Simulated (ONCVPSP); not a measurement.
# Protactinium: generating and testing an ONCV potential

Task: generate the file, and judge it by its errors in other configurations, its logarithmic derivatives, its ghosts and its cutoff.

The numbers are computed with ONCVPSP 4.0.1 (LDA (Perdew-Wang 92), scalar-relativistic, spin-unpolarised reference atom).

### 1 Starting point

Typed settings, in words:

| Quantity | Value |
| --- | --- |
| element | protactinium (Pa, Z = 91) |
| type | optimised norm-conserving Vanderbilt (ONCV) |
| frozen core | [Xe] 4f14 5d10 |
| valence charge | 13 |
| reference configuration | 5f2 6s2 6p6 6d1 7s2 |
| partial waves | 6s+7s: rc 2.80 bohr, ncon 5, nbas 10, qcut 5 1/bohr, 2 projectors; 6p: rc 2.20 bohr, ncon 4, nbas 7, qcut 4.2 1/bohr, 3 projectors, debl 3.6 Ha; 6d: rc 4.00 bohr, ncon 4, nbas 8, qcut 3.7 1/bohr, 2 projectors, debl 0.3 Ha; 5f: rc 1.55 bohr, ncon 3, nbas 7, qcut 9.9 1/bohr, 2 projectors, debl 2.9 Ha |
| local potential | polynomial inside 1.05 bohr (lpopt 1, dvloc0 4 Ha) |
| core correction | Teter function, fcfact 1.5, rcfact 1.4 |

The outer shells as boxes (Hund's rule for the drawing; the calculation is spin-unpolarised):

```
[Xe] core
4f [↑↓][↑↓][↑↓][↑↓][↑↓][↑↓][↑↓]
5d [↑↓][↑↓][↑↓][↑↓][↑↓]
5f [↑ ][↑ ][  ][  ][  ][  ][  ]
6s [↑↓]
6p [↑↓][↑↓][↑↓]
6d [↑ ][  ][  ][  ][  ]
7s [↑↓]
```

An earlier all-electron run gives the scale for the radii.

All-electron outer shells of the reference configuration (LDA (PZ), scalar-relativistic, ld1.x):

| shell | level (eV) | outermost node (bohr) | outermost maximum (bohr) |
| --- | --- | --- | --- |
| 5d | -93.14 | 0.43 | 0.82 |
| 6s | -45.90 | 0.80 | 1.39 |
| 6p | -22.53 | 0.91 | 1.65 |
| 7s | -4.33 | 1.79 | 3.54 |
| 6d | -2.51 | 1.10 | 2.49 |
| 5f | -2.50 | 0.45 | 1.11 |
| 7p | -1.24 | 2.27 | 5.02 |

### 2 Generation

The input, Pa.dat:

```
# ATOM AND REFERENCE CONFIGURATION
# atsym  z   nc   nv     iexc    psfile
  Pa 91.00   13    5  -001012      upf
#
#   n    l    f
    1    0    2.00
    2    0    2.00
    2    1    6.00
    3    0    2.00
    3    1    6.00
    3    2   10.00
    4    0    2.00
    4    1    6.00
    4    2   10.00
    4    3   14.00
    5    0    2.00
    5    1    6.00
    5    2   10.00
    5    3    2.00
    6    0    2.00
    6    1    6.00
    6    2    1.00
    7    0    2.00
#
# PSEUDOPOTENTIAL AND OPTIMIZATION
# lmax
    3
#
#   l,   rc,      ep,       ncon, nbas, qcut
    0    2.80    0.00    5   10    5.00
    1    2.20    0.00    4    7    4.20
    2    4.00    0.00    4    8    3.70
    3    1.55    0.00    3    7    9.90
#
# LOCAL POTENTIAL
# lloc, lpopt,  rc(5),   dvloc0
    4    1    1.05    4.00
#
# VANDERBILT-KLEINMAN-BYLANDER PROJECTORs
# l, nproj, debl
    0    2    0.60
    1    3    3.60
    2    2    0.30
    3    2    2.90
#
# MODEL CORE CHARGE
# icmod, fcfact, rcfact
    3    1.50    1.40
#
# LOG DERIVATIVE ANALYSIS
# epsh1, epsh2, depsh
   -3.00    5.00    0.02
#
# OUTPUT GRID
# rlmax, drl
    6.00    0.01
#
# TEST CONFIGURATIONS
# ncnf
    4
# nvcnf
#   n    l    f
    5
    5    3    2.00
    6    0    2.00
    6    1    6.00
    6    2    1.00
    7    0    1.00
#
    5
    5    3    2.00
    6    0    2.00
    6    1    6.00
    6    2    1.00
    7    0    0.00
#
    5
    5    3    2.00
    6    0    2.00
    6    1    6.00
    6    2    0.00
    7    0    0.00
#
    5
    5    3    1.00
    6    0    2.00
    6    1    6.00
    6    2    2.00
    7    0    2.00
#
```

Run with:

```sh
$ oncvpsp.x < Pa.dat > Pa.out
```

What the program wrote to Pa.out (without the consistency checks and plot data):

```text
ONCVPSP  (Optimized Norm-Conservinng Vanderbilt PSeudopotential)
scalar-relativistic version 4.0.1

#   n    l    f        energy (Ha)
    1    0    2.00    -4.1515857E+03
    2    0    2.00    -7.7303010E+02
    2    1    6.00    -6.4446054E+02
    3    0    2.00    -1.9440194E+02
    3    1    6.00    -1.5863375E+02
    3    2   10.00    -1.2713182E+02
    4    0    2.00    -4.9128537E+01
    4    1    6.00    -3.7443556E+01
    4    2   10.00    -2.5532135E+01
    4    3   14.00    -1.2831816E+01
    5    0    2.00    -1.0831449E+01
    5    1    6.00    -7.2350030E+00
    5    2   10.00    -3.4228724E+00
    5    3    2.00    -9.1813497E-02
    6    0    2.00    -1.6870965E+00
    6    1    6.00    -8.2787257E-01
    6    2    1.00    -9.1936597E-02
    7    0    2.00    -1.5873163E-01

Reference configufation results
  iterations    25
  all-electron total energy (Ha)   -2.71922589D+04

Begin loop to  construct optimized pseudo wave functions
and semi-local pseudopoentials for all angular momenta

Calculating optimized projector #   1

 for l=   0

    Fraction of norm inside rc  0.986710
    Optimizing pswf for qcut=   5.01 a_B^-1,  ecut=  12.53 Ha
    Residual kinetic energy error=  1.20D-06 Ha

    Energy error per electron        Cutoff
         Ha          eV             Ha
         0.01000     0.27211        5.87
         0.00100     0.02721        8.23
         0.00010     0.00272        9.99
         0.00001     0.00027       11.31

Calculating optimized projector #   2

 for l=   0

    Fraction of norm inside rc  0.152629
    Optimizing pswf for qcut=   5.01 a_B^-1,  ecut=  12.53 Ha
    Residual kinetic energy error=  1.70D-06 Ha

    Energy error per electron        Cutoff
         Ha          eV             Ha
         0.01000     0.27211        4.52
         0.00100     0.02721        7.85
         0.00010     0.00272        9.87
         0.00001     0.00027       11.39

   Wellstate for l =  1  n =  9
     eigenvalue =   2.7721
     asymptotic potential =   3.2721
     half-point radius =  4.4742

   Wellstate for l =  1  n = 10
     eigenvalue =   6.3721
     asymptotic potential =   6.8721
     half-point radius =  3.8222

Calculating optimized projector #   1

 for l=   1

    Fraction of norm inside rc  0.740612
    Optimizing pswf for qcut=   4.19 a_B^-1,  ecut=   8.80 Ha
    Residual kinetic energy error=  1.47D-03 Ha

    Energy error per electron        Cutoff
         Ha          eV             Ha
         0.01000     0.27211        4.32
         0.00100     0.02721        9.95
         0.00010     0.00272       28.23
         0.00001     0.00027       34.68

Calculating optimized projector #   2

 for l=   1

    Fraction of norm inside rc  0.105228
    Optimizing pswf for qcut=   4.19 a_B^-1,  ecut=   8.80 Ha
    Residual kinetic energy error=  9.37D-03 Ha

    Energy error per electron        Cutoff
         Ha          eV             Ha
         0.01000     0.27211        8.68
         0.00100     0.02721       23.02
         0.00010     0.00272       38.64
         0.00001     0.00027       43.88

Calculating optimized projector #   3

 for l=   1

    Fraction of norm inside rc  0.100128
    Optimizing pswf for qcut=   4.19 a_B^-1,  ecut=   8.80 Ha
    Residual kinetic energy error=  1.27D-01 Ha

    Energy error per electron        Cutoff
         Ha          eV             Ha
         0.01000     0.27211       14.96
         0.00100     0.02721       36.26
         0.00010     0.00272       44.49
         0.00001     0.00027       49.11

   Wellstate for l =  2  n =  7
     eigenvalue =   0.2081
     asymptotic potential =   0.7081
     half-point radius =  8.1609

Calculating optimized projector #   1

 for l=   2

    Fraction of norm inside rc  0.740911
    Optimizing pswf for qcut=   3.70 a_B^-1,  ecut=   6.86 Ha
    Residual kinetic energy error=  2.62D-07 Ha

    Energy error per electron        Cutoff
         Ha          eV             Ha
         0.01000     0.27211        3.01
         0.00100     0.02721        4.14
         0.00010     0.00272        5.03
         0.00001     0.00027        5.83

Calculating optimized projector #   2

 for l=   2

    Fraction of norm inside rc  0.213027
    Optimizing pswf for qcut=   3.70 a_B^-1,  ecut=   6.86 Ha
    Residual kinetic energy error=  4.14D-07 Ha

    Energy error per electron        Cutoff
         Ha          eV             Ha
         0.01000     0.27211        3.01
         0.00100     0.02721        4.20
         0.00010     0.00272        5.12
         0.00001     0.00027        5.99

   Wellstate for l =  3  n =  7
     eigenvalue =   2.8082
     asymptotic potential =   3.3082
     half-point radius =  3.3573

Calculating optimized projector #   1

 for l=   3

    Fraction of norm inside rc  0.574862
    Optimizing pswf for qcut=   9.89 a_B^-1,  ecut=  48.88 Ha
    Residual kinetic energy error=  7.05D-06 Ha

    Energy error per electron        Cutoff
         Ha          eV             Ha
         0.01000     0.27211       32.50
         0.00100     0.02721       38.71
         0.00010     0.00272       43.64
         0.00001     0.00027       48.63

Calculating optimized projector #   2

 for l=   3

    Fraction of norm inside rc  0.093135
    Optimizing pswf for qcut=   9.89 a_B^-1,  ecut=  48.88 Ha
    Residual kinetic energy error=  3.46D-05 Ha

    Energy error per electron        Cutoff
         Ha          eV             Ha
         0.01000     0.27211       33.98
         0.00100     0.02721       41.15
         0.00010     0.00272       46.49
         0.00001     0.00027       65.53

Construct Vanderbilt / Kleinmman-Bylander projectors

B matrix Hermiticity error, ll=   0
   1   2    1.4321E-04

  Orthonormal projector coefficients  1.1519E+01  1.0491E+00

B matrix Hermiticity error, ll=   1
   1   2    3.4499E-04
   1   3   -5.5157E-04
   2   3    2.7190E-04

  Orthonormal projector coefficients  1.5397E+01  4.7695E+00  1.0555E+00

B matrix Hermiticity error, ll=   2
   1   2    1.3847E-05

  Orthonormal projector coefficients  6.5614E+00  6.3223E-01

B matrix Hermiticity error, ll=   3
   1   2   -4.4042E-04

  Orthonormal projector coefficients -2.2255E+00 -8.7640E-01

Model core correction analysis
  based on d2Exc/dn_idn_j

d2excae - all-electron derivatives

   -1.358556D-02   -1.504137D-02   -1.274888D-02   -6.092412D-03
   -3.542122D-03
   -1.504117D-02   -2.062270D-02   -1.702178D-02   -5.250874D-03
   -1.813529D-03
   -1.274866D-02   -1.702175D-02   -1.833574D-02   -9.304971D-03
   -3.769037D-03
   -6.092099D-03   -5.250860D-03   -9.304852D-03   -1.483684D-02
   -1.460639D-02
   -3.541521D-03   -1.813502D-03   -3.768720D-03   -1.460350D-02
   -1.960441D-02

d2excps - pseudofunction derivatives with no core correction

   -2.983706D-02   -2.972046D-02   -2.010649D-02   -7.262023D-03
   -4.845063D-03
   -2.972055D-02   -3.269896D-02   -2.204885D-02   -6.228808D-03
   -3.027836D-03
   -2.010692D-02   -2.204933D-02   -2.173479D-02   -1.017661D-02
   -4.196743D-03
   -7.261814D-03   -6.228888D-03   -1.017654D-02   -1.515828D-02
   -1.472771D-02
   -4.844672D-03   -3.028068D-03   -4.196442D-03   -1.472484D-02
   -1.972764D-02

rms 2nd derivative error    6.400984E-03

rmatch, rhocmatch    1.2881    3.7135

Teter function model core charge with specified parameters

d2excps - pseudofunction derivatives with core correction

   -2.387956D-02   -2.393714D-02   -1.747545D-02   -6.886103D-03
   -4.324945D-03
   -2.393715D-02   -2.598426D-02   -1.924629D-02   -5.806901D-03
   -2.423121D-03
   -1.747545D-02   -1.924634D-02   -2.000375D-02   -9.825219D-03
   -3.994663D-03
   -6.885828D-03   -5.806907D-03   -9.825109D-03   -1.506004D-02
   -1.470109D-02
   -4.324405D-03   -2.423129D-03   -3.994352D-03   -1.469821D-02
   -1.966497D-02

rms 2nd derivative error    3.767813E-03

Pseudoatom total energy  -43.557856

Diagnostic tests using Vanderbilt-Kleinman-Bylander pseudopotentials
  1 or more projectors used as specified by nproj input data

   l    rcore       rmatch      e in        delta e   norm test  slope test

   0   2.8034464   2.8885651  -1.6870965   0.0000009   1.0001570   1.0001451
   0   2.8034464   2.8885651  -0.1587316   0.0000004   1.0000181   1.0000138

   1   2.2068511   2.2738558  -0.8278726  -0.0000030   1.0000898   1.0000996
   1   2.2068511   2.2738558   2.7721274   0.0000670   1.0002862   1.0002862
   1   2.2068511   2.2738558   6.3721274  -0.0000558   1.0018792   1.0018792

   2   4.0139420   4.1358140  -0.0919366  -0.0000001   1.0000274   1.0000294
   2   4.0139420   4.1358140   0.2080634   0.0000004   1.0000854   1.0000854

   3   1.5505728   1.5976516  -0.0918135  -0.0000173   1.0001064   0.9999842
   3   1.5505728   1.5976516   2.8081865   0.0000091   1.0005516   1.0005516

 Testing for bound ghosts
   n   l    E NL Schr. Eq   E Basis Diag.   E Cutoff

       0                       -4.667571     57.39  WARNING - GHOST(-)
   1   0       -1.687096       -1.687090     57.39
   2   0       -0.158731       -0.153592     57.39

   2   1       -0.827876       -0.827844     62.21

   3   2       -0.091937       -0.091814     21.40

   4   3       -0.091831       -0.084372    122.99

 Testing for highly-localized positive-energy ghosts
       l    <radius>/rc     E Basis Diag.   E Cutoff

       1        0.227513        6.539371     62.21  WARNING - GHOST(+)

       2        0.186376        3.589587     21.40  WARNING - GHOST(+)

Test configuration 0

   n   l     f        eae           eps        diff
   1   0  2.0000-4151.58572035
   2   0  2.0000 -773.03009559
   2   1  6.0000 -644.46053892
   3   0  2.0000 -194.40193541
   3   1  6.0000 -158.63375030
   3   2 10.0000 -127.13182449
   4   0  2.0000  -49.12853720
   4   1  6.0000  -37.44355554
   4   2 10.0000  -25.53213451
   4   3 14.0000  -12.83181606
   5   0  2.0000  -10.83144923
   5   1  6.0000   -7.23500297
   5   2 10.0000   -3.42287239
   5   3  2.0000   -0.09181350   -0.09183083   -1.73D-05
   6   0  2.0000   -1.68709646   -1.68709558    8.72D-07
   6   1  6.0000   -0.82787257   -0.82787554   -2.97D-06
   6   2  1.0000   -0.09193660   -0.09193669   -9.44D-08
   7   0  2.0000   -0.15873163   -0.15873122    4.17D-07

    Total energies and differences
      AE_ref= -2.71922589D+04  AE_tst= -2.71922589D+04  dif=  0.00D+00
      PS_ref= -4.35578556D+01  PS_tst= -4.35578556D+01  dif=  7.11D-15
      PSP excitation error= -7.11D-15

Test configuration 1

   n   l     f        eae           eps        diff
   1   0  2.0000-4151.80796549
   2   0  2.0000 -773.25142618
   2   1  6.0000 -644.68189210
   3   0  2.0000 -194.62288802
   3   1  6.0000 -158.85470341
   3   2 10.0000 -127.35276366
   4   0  2.0000  -49.34956981
   4   1  6.0000  -37.66459276
   4   2 10.0000  -25.75315547
   4   3 14.0000  -13.05279328
   5   0  2.0000  -11.05234165
   5   1  6.0000   -7.45592178
   5   2 10.0000   -3.64386957
   5   3  2.0000   -0.31146956   -0.31204330   -5.74D-04
   6   0  2.0000   -1.90871732   -1.90922719   -5.10D-04
   6   1  6.0000   -1.04882284   -1.04886788   -4.50D-05
   6   2  1.0000   -0.29477804   -0.29467552    1.03D-04
   7   0  1.0000   -0.34505193   -0.34509906   -4.71D-05

    Total energies and differences
      AE_ref= -2.71922589D+04  AE_tst= -2.71920090D+04  dif=  2.50D-01
      PS_ref= -4.35578556D+01  PS_tst= -4.33078050D+01  dif=  2.50D-01
      PSP excitation error= -1.50D-04

Test configuration 2

   n   l     f        eae           eps        diff
   1   0  2.0000-4152.06490794
   2   0  2.0000 -773.50713769
   2   1  6.0000 -644.93762797
   3   0  2.0000 -194.87803564
   3   1  6.0000 -159.10984830
   3   2 10.0000 -127.60790111
   4   0  2.0000  -49.60474704
   4   1  6.0000  -37.91976334
   4   2 10.0000  -26.00829708
   4   3 14.0000  -13.30787322
   5   0  2.0000  -11.30710042
   5   1  6.0000   -7.71063753
   5   2 10.0000   -3.89854305
   5   3  2.0000   -0.56298777   -0.56444359   -1.46D-03
   6   0  2.0000   -2.16316575   -2.16456067   -1.39D-03
   6   1  6.0000   -1.30089840   -1.30108249   -1.84D-04
   6   2  1.0000   -0.52236147   -0.52209318    2.68D-04

    Total energies and differences
      AE_ref= -2.71922589D+04  AE_tst= -2.71915640D+04  dif=  6.95D-01
      PS_ref= -4.35578556D+01  PS_tst= -4.28624347D+01  dif=  6.95D-01
      PSP excitation error= -4.60D-04

Test configuration 3

psatom: WARNING lschvkbb convergence error n,l,iter=   4   3   4
ea(ii),et,emin,emax -1.006052E-01 -1.106657E-01 -1.106657E-01 -1.106657E-01
run_config: WARNING for fully non-local PS atom, stg. 1
 WARNING no output for configuration 4

Test configuration 4

   n   l     f        eae           eps        diff
   1   0  2.0000-4151.73570598
   2   0  2.0000 -773.18854032
   2   1  6.0000 -644.61823289
   3   0  2.0000 -194.57256365
   3   1  6.0000 -158.80432223
   3   2 10.0000 -127.30160898
   4   0  2.0000  -49.29692378
   4   1  6.0000  -37.61147706
   4   2 10.0000  -25.69995233
   4   3 14.0000  -13.00092265
   5   0  2.0000  -10.99611330
   5   1  6.0000   -7.39598428
   5   2 10.0000   -3.57465640
   5   3  1.0000   -0.19505638   -0.19661119   -1.55D-03
   6   0  2.0000   -1.78616729   -1.79591526   -9.75D-03
   6   1  6.0000   -0.90133779   -0.90289902   -1.56D-03
   6   2  2.0000   -0.11919717   -0.11786581    1.33D-03
   7   0  2.0000   -0.17151763   -0.17233326   -8.16D-04

    Total energies and differences
      AE_ref= -2.71922589D+04  AE_tst= -2.71922204D+04  dif=  3.85D-02
      PS_ref= -4.35578556D+01  PS_tst= -4.35198376D+01  dif=  3.80D-02
      PSP excitation error=  4.87D-04
```

Run time: 6.7 s. Hardware: 1 thread, shared host.

All-electron and pseudo partial waves u(r) = r·R(r), from the program's wave files:

```tsv
r (bohr)	6p AE	6p PS	5f AE	5f PS
0.200	0.1412	0.0223	-0.3763	0.0098
0.400	-0.0115	0.0911	-0.1317	0.1210
0.600	-0.4599	0.2049	0.3792	0.3991
0.800	-0.2371	0.3489	0.6971	0.7049
1.000	0.2134	0.5018	0.8205	0.8581
1.200	0.5817	0.6459	0.8282	0.8506
1.400	0.7918	0.7649	0.7794	0.7820
1.600	0.8664	0.8356	0.7077	0.7077
1.800	0.8499	0.8390	0.6304	0.6303
2.000	0.7815	0.7805	0.5557	0.5556
2.200	0.6893	0.6893	0.4873	0.4872
2.400	0.5910	0.5909	0.4265	0.4264
2.600	0.4966	0.4965	0.3732	0.3732
2.800	0.4111	0.4111	0.3270	0.3270
3.000	0.3367	0.3366	0.2871	0.2871
3.200	0.2734	0.2733	0.2526	0.2526
3.400	0.2205	0.2205	0.2228	0.2228
3.600	0.1770	0.1769	0.1970	0.1970
3.800	0.1414	0.1414	0.1746	0.1746
4.000	0.1126	0.1126	0.1551	0.1551
4.200	0.0894	0.0894	0.1380	0.1380
4.400	0.0708	0.0708	0.1231	0.1230
4.600	0.0559	0.0559	0.1099	0.1099
4.800	0.0441	0.0441	0.0982	0.0982
5.000	0.0347	0.0347	0.0880	0.0879
5.200	0.0273	0.0273	0.0788	0.0788
```

Densities times 4π (e/bohr³); a dash where the program caps the true core:

```tsv
r (bohr)	pseudo valence	true core	model core
0.200	1.232	–	5.358
0.600	2.936	–	3.911
1.000	4.308	18.57	2.041
1.400	3.293	1.932	0.7252
1.800	1.959	0.1804	0.1572
2.200	0.882	0.01691	0.01565
2.600	0.3916	0.001616	0.0001412
3.000	0.1976	0.0001579	0.0001178
3.400	0.114	1.575e-05	1.515e-05
3.800	0.07147	1.631e-06	3.722e-06
4.200	0.04638	2e-07	2.371e-06
4.600	0.03028	0	1e-07
5.000	0.01967	0	4.28e-07
```

### 3 Transferability, from the output's test configurations

1 test gave no usable energy difference (5f2 6s2 6p6 6d0 7s0).

Excitation and ionisation energies from 5f2 6s2 6p6 6d1 7s2, with the error of the potential.

```tsv
valence configuration	charge	ΔE all-electron (eV)	error AE − PS (meV)
5f2 6s2 6p6 6d1 7s1	+1	6.800	-4.1
5f2 6s2 6p6 6d1 7s0	+2	18.911	-13
5f1 6s2 6p6 6d2 7s2	0	1.048	+13
```

### 4 Scattering by logarithmic derivatives

Taken from the files of the generation run. The phase is arctan(r·R′/R) of the radial function R, unwrapped, with energies in Ha. A pole is an energy at which the radial function vanishes at the test radius. The pseudo phase is shifted by a multiple of π to meet the all-electron one at the reference energy. Levels narrower than the energy grid can be missing from the poles. The last column is the largest difference on the grid between −0.5 and +0.5 Ha.

| channel | radius (bohr) | reference (Ha) | poles AE | poles PS | window around the reference with phases within 0.05 rad (Ha) | largest difference near zero (rad) |
| --- | --- | --- | --- | --- | --- | --- |
| s | 2.84 | -0.16 | -1.62, 1.72 | -1.62, 1.70 | below 2.9 | 0.000 |
| p | 2.23 | -0.83 | 0.02 | 0.02 | the whole range | 0.000 |
| d | 4.06 | -0.09 | 0.06, 1.50, 3.80 | 0.06, 1.50, 3.96 | below 2.3 | 0.000 |
| f | 1.57 | -0.09 | 1.29 | 1.29 | the whole range | 0.000 |

Phases (rad) along the scan:

```tsv
E (Ha)	s AE	s PS	p AE	p PS
-2.98	1.369	1.369	1.265	1.264
-2.54	1.333	1.333	1.197	1.197
-2.10	1.244	1.244	1.066	1.066
-1.66	-1.491	-1.491	0.708	0.708
-1.22	-1.821	-1.821	-0.483	-0.484
-0.78	-1.983	-1.983	-1.249	-1.250
-0.34	-2.406	-2.406	-1.476	-1.476
0.10	-3.782	-3.782	-1.588	-1.588
0.54	-4.403	-4.404	-1.670	-1.670
0.98	-4.582	-4.582	-1.752	-1.753
1.42	-4.669	-4.671	-1.867	-1.867
1.86	-4.731	-4.735	-2.090	-2.090
2.30	-4.788	-4.798	-2.749	-2.749
2.74	-4.864	-4.893	-3.883	-3.883
3.18	-5.016	-5.183	-4.312	-4.312
3.62	-5.710	-7.117	-4.472	-4.472
4.06	-7.344	-7.650	-4.554	-4.554
4.50	-7.636	-7.767	-4.605	-4.605
4.94	-7.731	-7.829	-4.642	-4.642
```

### 5 Convergence and ghost test

From the same output: the cutoffs (Ha) at which the residual kinetic energy of the hardest occupied pseudo-wave falls to 1 and 0.1 mHa per electron are 39 Ha and 44 Ha.

The program's own ghost test: GHOST(-) flagged for s at -127.0 eV; GHOST(+) flagged for p at 177.9 eV, d at 97.7 eV.

Cutoff (Ha) at which the first wave of each channel reaches a given error (Ha per electron):

```tsv
error	s	p	d	f
1.0e-02	5.9	4.3	3.0	32.5
3.2e-03	7.1	7.5	3.6	35.9
1.0e-03	8.2	10.0	4.1	38.7
3.2e-04	9.1	24.0	4.7	41.5
1.0e-04	10.0	28.2	5.0	43.6
3.2e-05	10.7	30.8	5.4	45.9
1.0e-05	11.3	34.7	5.8	48.6
```

### 6 Results

```
                                                quantity                                               value
  cutoffs for 1 and 0.1 mHa per electron, occupied waves                                     39 Ha and 44 Ha
                                            bound ghosts                                     s at -127.01 eV
                                          GHOST(+) flags                             p at 178 eV, d at 98 eV
                            largest test error (AE − PS)  +13 meV, for 5f1 6s2 6p6 6d2 7s2 (1 test unsolved)
largest phase difference near zero energy, channels read                                           0.000 rad
 rms error of d²Exc/dn², without and with the model core                                   6.40 and 3.77 mHa
```

A bound ghost (s) makes it unfit for use: electrons can fall into a state that the atom doesn't have. The worst unpolarised test, 5f1 6s2 6p6 6d2 7s2, is off by 13 meV on 1.0 eV; by total energies transferability rates as good where solved. Atomic tests can pass in spite of a ghost, since they solve only for the levels asked. Of the tests 1 gave no usable energy difference, which is a warning in itself. It counts as hard, with 39 Ha needed at the looser tolerance. At the looser tolerance the 5f wave is the slowest; 6p needs 10 Ha. Near zero energy the phases of the channels with partial waves agree within 0.001 rad. The program also flags highly localised states, GHOST(+) (p, d).
